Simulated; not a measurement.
# CoPS3: a trial structure relaxed

Aim: relax CoPS3 from this start, cubic perovskite type (Pm-3m, No. 221), and see where it ends.

Program: an electronic-structure code. Level of theory: DFT PBE, scalar-relativistic, plane waves, PAW. These are calculated values, not measurements.

## Step 1: The structure to begin with

The structure is cubic, space group Pm-3m (No. 221). Conventional cell: a = 4.522 Å, b = 4.522 Å, c = 4.522 Å, α = 90.00°, β = 90.00°, γ = 90.00°. Co (site symmetry m-3m) is surrounded by 6 S at 2.26 Å. Around P (site symmetry m-3m) lie 12 S at 3.20 Å. S (site symmetry 4/mmm) is surrounded by 2 Co at 2.26 Å.

As a file:

```cif
data_structure
_symmetry_space_group_name_H-M 'Pm-3m'
_symmetry_Int_Tables_number 221
_cell_length_a 4.5222
_cell_length_b 4.5222
_cell_length_c 4.5222
_cell_angle_alpha 90.000
_cell_angle_beta 90.000
_cell_angle_gamma 90.000
_cell_volume 92.48
loop_
_atom_site_label
_atom_site_type_symbol
_atom_site_symmetry_multiplicity
_atom_site_Wyckoff_symbol
_atom_site_fract_x
_atom_site_fract_y
_atom_site_fract_z
_atom_site_occupancy
Co1 Co 1 b 0.50000 0.50000 0.50000 1
P1 P 1 a 0.00000 0.00000 0.00000 1
S1 S 3 c 0.00000 0.50000 0.50000 1
```

## Step 2: Probe: one point at the start

input.yaml

```yaml
crystal:
  lattice:
    - [4.5222498903, 0.0, 0.0]
    - [0.0, 4.5222498903, 0.0]
    - [0.0, 0.0, 4.5222498903]
  atoms:
    - { symbol: Co, position: [0.5, 0.5, 0.5], spin: 3.0 }
    - { symbol: P, position: [0.0, 0.0, 0.0] }
    - { symbol: S, position: [0.0, 0.5, 0.5] }
    - { symbol: S, position: [0.5, 0.0, 0.5] }
    - { symbol: S, position: [0.5, 0.5, 0.0] }
basis:
  ecutwfc: 420
kpoints:
  mp_grid: { grid: [4, 4, 4] }
hamiltonian:
  xc: pbe
scf:
  occupations: { method: gaussian, width: 0.1 }
  lower_state_search: "off"
output:
  forces: true
  stress: true
  eigenvalues: true
  populations: true
magnetization:
  spin_polarized: true
```

The run is started by

```console
> dft run input.yaml --threads 1 --pin off --max-ram 2560MiB --backend cpu --events-out ev --progress --plain --runs-dir out
```

Log, cut to the lines that bear on the results:

```text
Warning: RAYON_NUM_THREADS=1 ignored (pool sized by the plan → 1); use --threads N
[...]
Pseudopotentials: kind: paw
Pseudopotential: Co, paw, valence charge 17, recommended cutoff 420 eV (normal), Co.paw
Pseudopotential: P, paw, valence charge 5, recommended cutoff 420 eV (normal), P.paw
Pseudopotential: S, paw, valence charge 6, recommended cutoff 420 eV (normal), S.paw
Functional definition: PBE
[...]
Crystal: 5 atoms, lattice volume = 92.483 Å³
Basis set: ecut = 420 eV, 1839 PW (Γ), exchange–correlation on 64×64×64 points (8 copies of the dense FFT grid, shifted against one another)
Bands: 27, of which v1, the nominal top of the filled ones, is band 20 counted from 1 (19 counted from 0)
Symmetry: 48 space group operations
[...]
  atom   2  P     -0.00000000     0.00000000     0.00000000
  atom   3  S      0.00000000     0.00000000    -0.00000000
  atom   4  S     -0.00000000    -0.00000000     0.00000000
  atom   5  S     -0.00000000     0.00000000    -0.00000000
[...]
--- Stress (GPa, compression-positive) ---
       -6.768975       0.000000       0.000000
        0.000000      -6.768975       0.000000
        0.000000       0.000000      -6.768975
  P = ⅓ Tr σ = -6.7690 GPa (-67.690 kbar)
--- Band table (eV; the first three rows and the last of 20) ---
[... band rows left out ...]
[...]
--- Löwdin populations: 5 sites ---
  site symbol       q [e]    m [muB]
     0     Co     16.3655     0.8672
     1      P      4.8440    -0.3802
     2      S      6.1694     0.3206
     3      S      6.1694     0.3206
     4      S      6.1694     0.3206
  spilling = 0.007054 (of n_electrons = 40.000000)
```

It took 5.9 s on 1 thread of Arm Neoverse V1, shared host; peak memory 0.35 GiB.

By site:

| atom | moment in the atom's sphere (μB) | Löwdin electrons |
| --- | --- | --- |
| Co1 | 0.89 | 16.37 |
| P2 | -0.29 | 4.84 |
| S3 | 0.19 | 6.17 |
| S4 | 0.19 | 6.17 |
| S5 | 0.19 | 6.17 |

The Löwdin counts miss 0.28 of the 40 electrons, which the atomic orbitals do not span, so they are no charges.

Read-out: pressure -6.8 GPa, largest force 0.00 eV/Å, gap on this mesh none (metal). Stress or forces are large, so a loose relaxation on a coarse mesh comes first.

## Step 3: A loose first relaxation

input.yaml

```yaml
crystal:
  lattice:
    - [4.5222498903, 0.0, 0.0]
    - [0.0, 4.5222498903, 0.0]
    - [0.0, 0.0, 4.5222498903]
  atoms:
    - { symbol: Co, position: [0.5, 0.5, 0.5], spin: 0.98 }
    - { symbol: P, position: [0.0, 0.0, 0.0], spin: -0.32 }
    - { symbol: S, position: [0.0, 0.5, 0.5], spin: 0.21 }
    - { symbol: S, position: [0.5, 0.0, 0.5], spin: 0.21 }
    - { symbol: S, position: [0.5, 0.5, 0.0], spin: 0.21 }
basis:
  ecutwfc: 420
kpoints:
  mp_grid: { grid: [4, 4, 4] }
hamiltonian:
  xc: pbe
scf:
  occupations: { method: gaussian, width: 0.1 }
  lower_state_search: "off"
output:
  forces: true
  stress: true
  eigenvalues: true
  populations: true
magnetization:
  spin_polarized: true
relax:
  adjacent_minimum: "off"
  f_tol: 0.04
  max_steps: 70
  cell: { stress_tol: 0.4 }
```

The run is started by

```console
> dft run input.yaml --threads 1 --pin off --max-ram 2560MiB --backend cpu --events-out ev --progress --plain --runs-dir out
```

Log:

```text
Warning: RAYON_NUM_THREADS=1 ignored (pool sized by the plan → 1); use --threads N
Engine: dft, aarch64-unknown-linux-gnu
Pseudopotentials: kind: paw
Pseudopotential: Co, paw, valence charge 17, recommended cutoff 420 eV (normal), Co.paw
Pseudopotential: P, paw, valence charge 5, recommended cutoff 420 eV (normal), P.paw
Pseudopotential: S, paw, valence charge 6, recommended cutoff 420 eV (normal), S.paw
Functional definition: PBE
  parameter kappa = 0.804
  parameter beta = 0.06672455060314922
  exchange = pbe_x(kappa = kappa, mu = beta*pi^2/3)
  correlation = pbe_c(beta = beta)
Crystal: 5 atoms, lattice volume = 92.483 Å³
Basis set: ecut = 420 eV, 1839 PW (Γ), exchange–correlation on 64×64×64 points (8 copies of the dense FFT grid, shifted against one another)
Bands: 26, of which v1, the nominal top of the filled ones, is band 20 counted from 1 (19 counted from 0)
Symmetry: 48 space group operations
Space group: Pm-3m (ITA 221), of the structure as read, at distance tolerance 4.5e-5 Å
Magnetic group: BNS 221.92 (UNI 1594), of the structure as read, at distance tolerance 4.5e-5 Å
k-points: 10 of 64
Non-local potential: Co, projectors of the file, l = 0: 3, l = 1: 2, l = 2: 3, l = 3: 1
Non-local potential: P, projectors of the file, l = 0: 2, l = 1: 2, l = 2: 2
Non-local potential: S, projectors of the file, l = 0: 2, l = 1: 2, l = 2: 2
PAW form: soft (Blöchl's): semilocal exchange-correlation on the pseudo side does not see the compensation charge
PAW one-centre angular grid: Co, 590 points (default); XC on 64 Gauss nodes
PAW one-centre angular grid: P, 110 points (default); XC on 64 Gauss nodes
PAW one-centre angular grid: S, 110 points (default); XC on 64 Gauss nodes
Starting moments: Σ|m| = 1.93 μB on 5 of 5 sites
Initial wavefunctions: pseudopotential atomic-orbital guess
Functional: x = pbe(κ = 0.804, μ = 0.2195149727645171), c = pbe(β = 0.06672455060314922)
SCF iter   1: F=—  HF=-8590.481307 eV  |F-HF|=—  |Δ(HF+E_count)|=         —  Δρ=1.52e-1 (↑7.89e-2 ↓1.52e-1)  dr2=5.80e1  dr2_m=1.19e0  M=0.301 μB ∫|m|=0.497 μB  β_m=0.30  ethr=3.10e-3  ⟨swp⟩=7.2  Hψ=2560  notcnv=0
preconditioner: auto → Kerker (q_TF=auto, 2.373 Å⁻¹)  [metal: Δε(μ)=0.010 eV  Ē_g=7.769 eV  σ=0.100 eV  W_gap=0.05  n_scr=18 (ndim 8)  ℏωp=21.8 eV  f_vac=0.000  D(μ)=3.22/eV (n_scr^D=26)]
spin=Collinear: Kerker preconditioning applied to the charge; magnetization (m = ρ↑ − ρ↓) channel mixes plain (no charge-response kernel on spin).
SCF iter   2: F=—  HF=-8588.317844 eV  |F-HF|=—  |Δ(HF+E_count)|=    2.16e0  Δρ=1.90e-1 (↑1.34e-1 ↓1.90e-1)  dr2=6.85e1  dr2_m=6.97e-1  M=1.305 μB ∫|m|=1.854 μB  β_m=0.30  ethr=3.10e-3  ⟨swp⟩=3.8  Hψ=1392  notcnv=0  defer=13
SCF iter   3: F=—  HF=-8585.788794 eV  |F-HF|=—  |Δ(HF+E_count)|=    2.53e0  Δρ=7.80e-2 (↑2.55e-2 ↓7.80e-2)  dr2=1.59e1  dr2_m=6.73e-1  M=0.428 μB ∫|m|=0.773 μB  β_m=0.30  ethr=3.10e-3  ⟨swp⟩=3.2  Hψ=1343  notcnv=0  defer=11
SCF iter   4: F=—  HF=-8600.999836 eV  |F-HF|=—  |Δ(HF+E_count)|=    1.52e1  Δρ=3.36e-1 (↑3.36e-1 ↓2.86e-1)  dr2=3.85e2  dr2_m=5.81e-1  M=0.094 μB ∫|m|=0.309 μB  β_m=0.30  ethr=3.10e-3  ⟨swp⟩=4.0  Hψ=1267  notcnv=0  defer=20
SCF iter   5: F=—  HF=-8585.093567 eV  |F-HF|=—  |Δ(HF+E_count)|=    1.59e1  Δρ=5.99e-2 (↑3.29e-2 ↓5.99e-2)  dr2=9.04e0  dr2_m=1.62e-1  M=0.351 μB ∫|m|=0.595 μB  β_m=0.30  ethr=3.10e-3  ⟨swp⟩=3.5  Hψ=1340  notcnv=0  defer=18
SCF iter   6: F=—  HF=-8585.982799 eV  |F-HF|=—  |Δ(HF+E_count)|=   8.89e-1  Δρ=8.07e-2 (↑5.08e-2 ↓8.07e-2)  dr2=2.04e1  dr2_m=1.99e-1  M=0.235 μB ∫|m|=0.423 μB  β_m=0.30  ethr=3.10e-3  ⟨swp⟩=2.2  Hψ=756  notcnv=0  defer=13
SCF iter   7: F=—  HF=-8584.570582 eV  |F-HF|=—  |Δ(HF+E_count)|=    1.41e0  Δρ=1.35e-2 (↑1.35e-2 ↓1.04e-2)  dr2=7.02e-1  dr2_m=4.79e-3  M=0.546 μB ∫|m|=0.717 μB  β_m=0.30  ethr=3.10e-3  ⟨swp⟩=2.4  Hψ=838  notcnv=0  defer=14
SCF iter   8: F=—  HF=-8584.561227 eV  |F-HF|=—  |Δ(HF+E_count)|=   9.35e-3  Δρ=1.68e-2 (↑1.68e-2 ↓1.21e-2)  dr2=7.83e-1  dr2_m=7.01e-3  M=0.601 μB ∫|m|=0.763 μB  β_m=0.30  ethr=1.76e-3  ⟨swp⟩=1.9  Hψ=736  notcnv=0  defer=14
SCF iter   9: F=—  HF=-8584.541147 eV  |F-HF|=—  |Δ(HF+E_count)|=   2.01e-2  Δρ=1.18e-2 (↑1.18e-2 ↓3.56e-3)  dr2=2.38e-1  dr2_m=2.21e-2  M=0.707 μB ∫|m|=0.859 μB  β_m=0.30  ethr=1.76e-3  ⟨swp⟩=2.0  Hψ=561  notcnv=0  defer=14
SCF iter  10: F=—  HF=-8584.532411 eV  |F-HF|=—  |Δ(HF+E_count)|=   8.74e-3  Δρ=8.90e-3 (↑8.06e-3 ↓8.90e-3)  dr2=5.09e-4  dr2_m=6.09e-2  M=0.866 μB ∫|m|=1.019 μB  β_m=0.30  ethr=5.95e-4  ⟨swp⟩=1.3  Hψ=512  notcnv=0  defer=14
SCF iter  11: F=—  HF=-8584.538408 eV  |F-HF|=—  |Δ(HF+E_count)|=   6.00e-3  Δρ=9.19e-3 (↑8.70e-3 ↓9.19e-3)  dr2=3.05e-4  dr2_m=6.78e-2  M=0.964 μB ∫|m|=1.129 μB  β_m=0.30  ethr=1.27e-6  ⟨swp⟩=2.6  Hψ=984  notcnv=0  defer=14
SCF iter  12: F=—  HF=-8584.545133 eV  |F-HF|=—  |Δ(HF+E_count)|=   6.73e-3  Δρ=9.08e-3 (↑8.63e-3 ↓9.08e-3)  dr2=2.66e-4  dr2_m=6.65e-2  M=1.047 μB ∫|m|=1.230 μB  β_m=1.00  ethr=7.62e-7  ⟨swp⟩=2.0  Hψ=868  notcnv=0  defer=14
SCF iter  13: F=—  HF=-8584.552093 eV  |F-HF|=—  |Δ(HF+E_count)|=   6.96e-3  Δρ=6.91e-3 (↑3.89e-3 ↓6.91e-3)  dr2=1.04e-2  dr2_m=2.42e-2  M=1.244 μB ∫|m|=1.483 μB  β_m=1.00  ethr=6.66e-7  ⟨swp⟩=3.1  Hψ=1163  notcnv=0  defer=14
SCF iter  14: F=—  HF=-8584.559430 eV  |F-HF|=—  |Δ(HF+E_count)|=   7.34e-3  Δρ=5.73e-3 (↑1.87e-3 ↓5.73e-3)  dr2=2.03e-2  dr2_m=1.07e-2  M=1.358 μB ∫|m|=1.674 μB  β_m=1.00  ethr=6.66e-7  ⟨swp⟩=2.2  Hψ=990  notcnv=0  defer=14
SCF iter  15: F=—  HF=-8584.570797 eV  |F-HF|=—  |Δ(HF+E_count)|=   1.14e-2  Δρ=8.31e-3 (↑2.08e-3 ↓8.31e-3)  dr2=9.20e-2  dr2_m=1.02e-2  M=1.417 μB ∫|m|=1.821 μB  β_m=0.30  ethr=6.66e-7  ⟨swp⟩=2.5  Hψ=1047  notcnv=0  defer=14
Mixer restart at iter 15: flushing history
spin-set hold released at iteration 15 (site moments contracting): the magnetisation degrees of freedom join the quasi-Newton model from the next iteration; the mixer history was flushed
SCF iter  16: F=—  HF=-8584.589072 eV  |F-HF|=—  |Δ(HF+E_count)|=   1.83e-2  Δρ=1.18e-2 (↑7.06e-3 ↓1.18e-2)  dr2=2.53e-1  dr2_m=5.97e-3  M=1.366 μB ∫|m|=1.779 μB  β_m=0.24  ethr=6.66e-7  ⟨swp⟩=3.2  Hψ=1334  notcnv=0  defer=14
SCF iter  17: F=—  HF=-8584.579641 eV  |F-HF|=—  |Δ(HF+E_count)|=   9.43e-3  Δρ=7.16e-3 (↑1.15e-3 ↓7.16e-3)  dr2=5.11e-2  dr2_m=1.08e-2  M=1.422 μB ∫|m|=1.862 μB  β_m=0.07  ethr=6.66e-7  ⟨swp⟩=3.1  Hψ=1356  notcnv=0  defer=13
SCF iter  18: F=—  HF=-8584.581256 eV  |F-HF|=—  |Δ(HF+E_count)|=   1.62e-3  Δρ=3.19e-3 (↑1.83e-3 ↓3.19e-3)  dr2=4.34e-3  dr2_m=5.02e-3  M=1.419 μB ∫|m|=1.875 μB  β_m=0.06  ethr=6.66e-7  ⟨swp⟩=2.1  Hψ=923  notcnv=0  defer=12
SCF iter  19: F=—  HF=-8584.584349 eV  |F-HF|=—  |Δ(HF+E_count)|=   3.09e-3  Δρ=2.31e-3 (↑2.31e-3 ↓1.56e-3)  dr2=4.75e-4  dr2_m=3.01e-3  M=1.420 μB ∫|m|=1.902 μB  β_m=0.22  ethr=6.66e-7  ⟨swp⟩=2.0  Hψ=880  notcnv=0  defer=12
SCF iter  20: F=—  HF=-8584.591708 eV  |F-HF|=—  |Δ(HF+E_count)|=   7.36e-3  Δρ=5.18e-4 (↑3.90e-4 ↓5.18e-4)  dr2=3.61e-4  dr2_m=1.42e-4  M=1.434 μB ∫|m|=2.080 μB  β_m=0.43  ethr=6.66e-7  ⟨swp⟩=3.0  Hψ=1091  notcnv=0  defer=12
SCF iter  21: F=—  HF=-8584.591881 eV  |F-HF|=—  |Δ(HF+E_count)|=   1.73e-4  Δρ=6.61e-4 (↑2.09e-4 ↓6.61e-4)  dr2=3.57e-4  dr2_m=1.30e-4  M=1.435 μB ∫|m|=2.100 μB  β_m=0.56  ethr=6.66e-7  ⟨swp⟩=2.2  Hψ=788  notcnv=0  defer=12
SCF iter  22: F=—  HF=-8584.591988 eV  |F-HF|=—  |Δ(HF+E_count)|=   1.07e-4  Δρ=2.90e-4 (↑9.96e-5 ↓2.90e-4)  dr2=5.00e-5  dr2_m=2.90e-5  M=1.434 μB ∫|m|=2.114 μB  β_m=0.78  ethr=6.66e-7  ⟨swp⟩=1.4  Hψ=544  notcnv=0  defer=12
SCF iter  23: F=—  HF=-8584.592062 eV  |F-HF|=—  |Δ(HF+E_count)|=   7.36e-5  Δρ=6.92e-5 (↑2.01e-5 ↓6.92e-5)  dr2=6.15e-6  dr2_m=7.09e-7  M=1.434 μB ∫|m|=2.127 μB  β_m=0.89  ethr=1.25e-7  ⟨swp⟩=2.2  Hψ=801  notcnv=0  defer=12
SCF iter  24: F=—  HF=-8584.592062 eV  |F-HF|=—  |Δ(HF+E_count)|=   3.03e-7  Δρ=1.64e-5 (↑4.15e-6 ↓1.64e-5)  dr2=2.95e-7  dr2_m=4.66e-8  M=1.434 μB ∫|m|=2.127 μB  β_m=0.95  ethr=1.54e-8  ⟨swp⟩=1.6  Hψ=555  notcnv=0  defer=12
iter 25 did not close the SCF: its close was put off for a magnetic moment that had not settled (scf_convergence_deferred on its scf_iter line)
SCF iter  25: F=-8584.592062 eV  HF=-8584.592062 eV  |F-HF|=7.63e-8  |Δ(HF+E_count)|=   2.37e-8  Δρ=8.01e-6 (↑2.59e-6 ↓8.01e-6)  dr2=8.44e-8  dr2_m=7.01e-9  M=1.434 μB ∫|m|=2.128 μB  β_m=0.97  ethr=2.50e-10  ⟨swp⟩=8.4  Hψ=2684  notcnv=0
SCF iter  26: F=-8584.592062 eV  HF=-8584.592062 eV  |F-HF|=1.87e-9  |Δ(HF+E_count)|=   2.48e-9  Δρ=1.44e-6 (↑5.46e-7 ↓1.44e-6)  dr2=2.66e-9  dr2_m=3.52e-10  M=1.434 μB ∫|m|=2.128 μB  ethr=2.11e-10  ⟨swp⟩=2.0  Hψ=1498  notcnv=0
SCF 1 converged in 26 iterations: F = -8584.592062 eV  dr2 = 2.66e-9
relax step   1: F+E_penalty+E_count = -8584.59206227 eV  Δ(F+E_penalty+E_count) = +0.000e0 eV  max|allowed force component| = 1.280e-28 eV/Å  Δτ_max = 0.0000 Å  P = -6.769 GPa  Ω = 92.483 Å³  (26 SCF iters, dr2 threshold 1.00e-7 eV, accepted)
[... 21 lines left out ...]
relax step   2: F+E_penalty+E_count = -8584.75228960 eV  Δ(F+E_penalty+E_count) = -1.602e-1 eV  max|allowed force component| = 1.998e-29 eV/Å  Δτ_max = 0.0000 Å  P = -2.809 GPa  Ω = 87.277 Å³  energy of the carried Pulay correction = +9.036e-4 eV  (11 SCF iters, dr2 threshold 5.00e-7 eV, accepted)
[... 19 lines left out ...]
relax step   3: F+E_penalty+E_count = -8584.77776266 eV  Δ(F+E_penalty+E_count) = -2.547e-2 eV  max|allowed force component| = 2.612e-29 eV/Å  Δτ_max = 0.0000 Å  P = +0.552 GPa  Ω = 83.927 Å³  energy of the carried Pulay correction = +1.513e-3 eV  (11 SCF iters, dr2 threshold 5.00e-7 eV, accepted)
[... 13 lines left out ...]
relax step   4: F+E_penalty+E_count = -8584.77852276 eV  Δ(F+E_penalty+E_count) = -7.601e-4 eV  max|allowed force component| = 2.321e-29 eV/Å  Δτ_max = 0.0000 Å  P = -0.032 GPa  Ω = 84.459 Å³  energy of the carried Pulay correction = +1.415e-3 eV  (8 SCF iters, dr2 threshold 5.00e-7 eV, accepted)
[... 13 lines left out ...]
relax step   5: F+E_penalty+E_count = -8584.77742406 eV  Δ(F+E_penalty+E_count) = +1.099e-3 eV  max|allowed force component| = 3.388e-29 eV/Å  Δτ_max = 0.0000 Å  P = -0.038 GPa  Ω = 84.459 Å³  stress off target by 3.84e-2 GPa  SCF on the basis re-selected at this cell (its energy is not comparable with the rows above)  (7 SCF iters)
basis re-selected at this cell: Δ(F+E_penalty+E_count) = +1.099e-3 eV, ΔP = -0.006 GPa vs the last step (what re-selecting the basis moved, of the pressure what is left beyond the Pulay correction that the steps carried, after the strain that the cell walked since its last selection, with what the two solves' SCF thresholds leave and, on support functions, any second-order correction that the steps lacked; it is no measure of the basis error at this ecutwfc). The dense FFT grid was sized anew with the basis: this SCF ran on 30×30×30 points, the steps before it on 32×32×32, so part of this shift can come from that change (see relax.cell in the input reference). This SCF's stress stands 3.84e-2 GPa from its target on what of the cell is left free (relax.cell.stress_tol is 4.00e-1 GPa) and its largest allowed force component is 3.39e-29 eV/Å (relax.f_tol is 4.00e-2 eV/Å): within both
SCF converged after 7 iterations
Magnetization: 1.4140 μB (20.7070 up, 19.2930 down)
Absolute magnetization: 1.8581 μB (∫|ρ↑−ρ↓|, with the PAW one-centre terms)
Spin contamination: 0.0678 ħ² per cell (⟨S²⟩ above its minimum at these occupations)
Per-site moments (μB) at R_I (Å): [(0.7978093294604993, 0.9049198371882635), (-0.18714713633146532, 1.2797499066120952), (0.16950035685989762, 0.9049198371882635), (0.16950035685989695, 0.9049198371882635), (0.16950035685989687, 0.9049198371882635)]
Free energy (F): -8584.777424 eV
Harris-Foulkes:  -8584.777424 eV  (|F-HF|=2.31e-10)
Internal energy: -8584.758591 eV  (E = F + TS)
E sigma→0 (E₀):  -8584.768008 eV
Entropy (-TS):   -0.018833 eV (-3.767 meV/atom)
Fermi energy:    8.303459 eV
--- Per-component energies (eV) ---
  E_band       = -369.157854
  E_kinetic    = 836.383018
  E_local      = -5135.092224  (includes V_loc(G=0)·N_el)
  E_nonlocal   = 575.972235
  E_hartree    = 2193.816120
  E_xc         = -506.788782
  E_vxc        = -522.008361  (∫ρ·V_xc dr)
  E_paw        = -3885.629252  (= ΣΔE_a)
  E_vpaw       = -512.043315  (= ΣTr[D̂ρ^β])
  E_aug_tail   = 0.000099  (compensation charges beyond the density's cutoff)
  E_ewald      = -2663.419806
  E_smearing   = -0.018833  (= −TS)
  E_closure    = 0.000000  (closes the sum)
  Σ components = -8584.777424   (vs F -8584.777424, Δ=0.00e0)
--- Forces (eV/Å), atoms counted from 1 ---
  atom   1  Co    -0.00000000    -0.00000000     0.00000000
  atom   2  P     -0.00000000    -0.00000000    -0.00000000
  atom   3  S     -0.00000000     0.00000000    -0.00000000
  atom   4  S      0.00000000    -0.00000000     0.00000000
  atom   5  S      0.00000000    -0.00000000     0.00000000
  max |Σ_I F_I| component: 4.10e-29 eV/Å
--- Stress (GPa, compression-positive) ---
       -0.038370       0.000000      -0.000000
        0.000000      -0.038370      -0.000000
       -0.000000      -0.000000      -0.038370
  P = ⅓ Tr σ = -0.0384 GPa (-0.384 kbar)
--- Band table (eV; the first three rows and the last of 20) ---
  k-point 0 ↑: bands = ["-87.3077", "-50.6092", "-50.6092", "-50.6092", "-6.7073", "-3.6703", "-3.6703", "-0.1871", "2.8179", "2.8179", "2.8179", "5.8582", "5.8582", "5.8582", "6.9888", "6.9888", "7.1051", "7.1051", "7.1051", "7.2225", "7.2225", "7.2225", "10.7293", "10.7293", "10.7293", "12.7181"]
  k-point 1 ↑: bands = ["-87.3077", "-50.6094", "-50.6092", "-50.6092", "-6.3724", "-4.0878", "-3.6356", "-0.4765", "3.1150", "3.1150", "3.1796", "5.1415", "5.1415", "5.8706", "6.1380", "6.5877", "7.0303", "7.2324", "7.2324", "7.4620", "7.4620", "7.9730", "9.8814", "10.2100", "10.2100", "13.9548"]
  k-point 2 ↑: bands = ["-87.3077", "-50.6096", "-50.6092", "-50.6092", "-5.7731", "-4.8202", "-3.6001", "-0.5287", "2.9881", "3.7814", "3.7814", "4.1811", "4.1811", "5.8831", "6.1931", "6.8206", "7.0288", "7.2401", "7.2401", "7.4962", "7.7378", "7.7378", "9.2966", "9.7686", "9.7686", "16.0735"]
[... 1 line left out ...]
--- Relaxed structure (4 steps of the walk, 4 accepted, 1 SCFs on fresh bases) ---
  F+E_penalty+E_count = -8584.77742406 eV   max|allowed force component| = 3.388e-29 eV/Å   (the final SCF, on the basis selected at the relaxed cell)
  cell:  # Å, volume = 84.4595 Å³
    - [4.387490119700671, 5.105720529651578e-34, 1.2839532962581574e-34]
    - [-3.881952544155522e-34, 4.387490119700671, 0.0]
    - [0.0, 0.0, 4.387490119700671]
  atoms:
    - { symbol: Co, position: [0.5, 0.5, 0.5] }
    - { symbol: P, position: [-3.892797573105665e-36, 6.321637084757667e-37, -7.763413964368533e-38] }
    - { symbol: S, position: [3.205180907832653e-36, 0.5, 0.5] }
    - { symbol: S, position: [0.5, -1.9963064479928445e-37, 0.5] }
    - { symbol: S, position: [0.5, 0.5, 8.872473100487127e-38] }
--- Löwdin populations: 5 sites ---
  site symbol       q [e]    m [muB]
     0     Co     16.4111     0.7746
     1      P      4.8629    -0.2556
     2      S      6.1332     0.3019
     3      S      6.1332     0.3019
     4      S      6.1332     0.3019
  spilling = 0.008160 (of n_electrons = 40.000000)
```

Run time: 23 s. Hardware: 1 thread of Arm Neoverse V1, shared host; peak memory 0.37 GiB.

Step by step:

| step | E - E(step 1) (eV/cell) | largest force component (eV/Å) | pressure (GPa) | volume (Å³) |
| --- | --- | --- | --- | --- |
| 1 | 0.0000 | 0.0000 | -6.77 | 92.48 |
| 2 | -0.1602 | 0.0000 | -2.81 | 87.28 |
| 3 | -0.1857 | 0.0000 | 0.55 | 83.93 |
| 4 | -0.1865 | 0.0000 | -0.03 | 84.46 |
| 5 | -0.1854 | 0.0000 | -0.04 | 84.46 |

Step 1 is the start. Step 5 repeats the geometry before it on a plane-wave basis chosen anew for that cell, so its energy need not be comparable with the rows above.

|  | before | after | change |
| --- | --- | --- | --- |
| a (Å) | 4.522 | 4.387 | -3.0 % |
| b (Å) | 4.522 | 4.387 | -3.0 % |
| c (Å) | 4.522 | 4.387 | -3.0 % |
| volume (Å³/atom) | 18.50 | 16.89 | -8.7 % |
| shortest distance (Å) | 2.261 | 2.194 | -3.0 % |
| space group (0.01 Å) | Pm-3m | Pm-3m | same |

Forces and stress were held to the start's 48 operations: a distortion of lower symmetry was not tested.

Per atom:

| atom | moment in the atom's sphere (μB) | Löwdin electrons |
| --- | --- | --- |
| Co1 | 0.80 | 16.41 |
| P2 | -0.19 | 4.86 |
| S3 | 0.17 | 6.13 |
| S4 | 0.17 | 6.13 |
| S5 | 0.17 | 6.13 |

The Löwdin counts miss 0.33 of the 40 electrons, which the atomic orbitals do not span, so they are no charges.

[end of part 1 of 2]
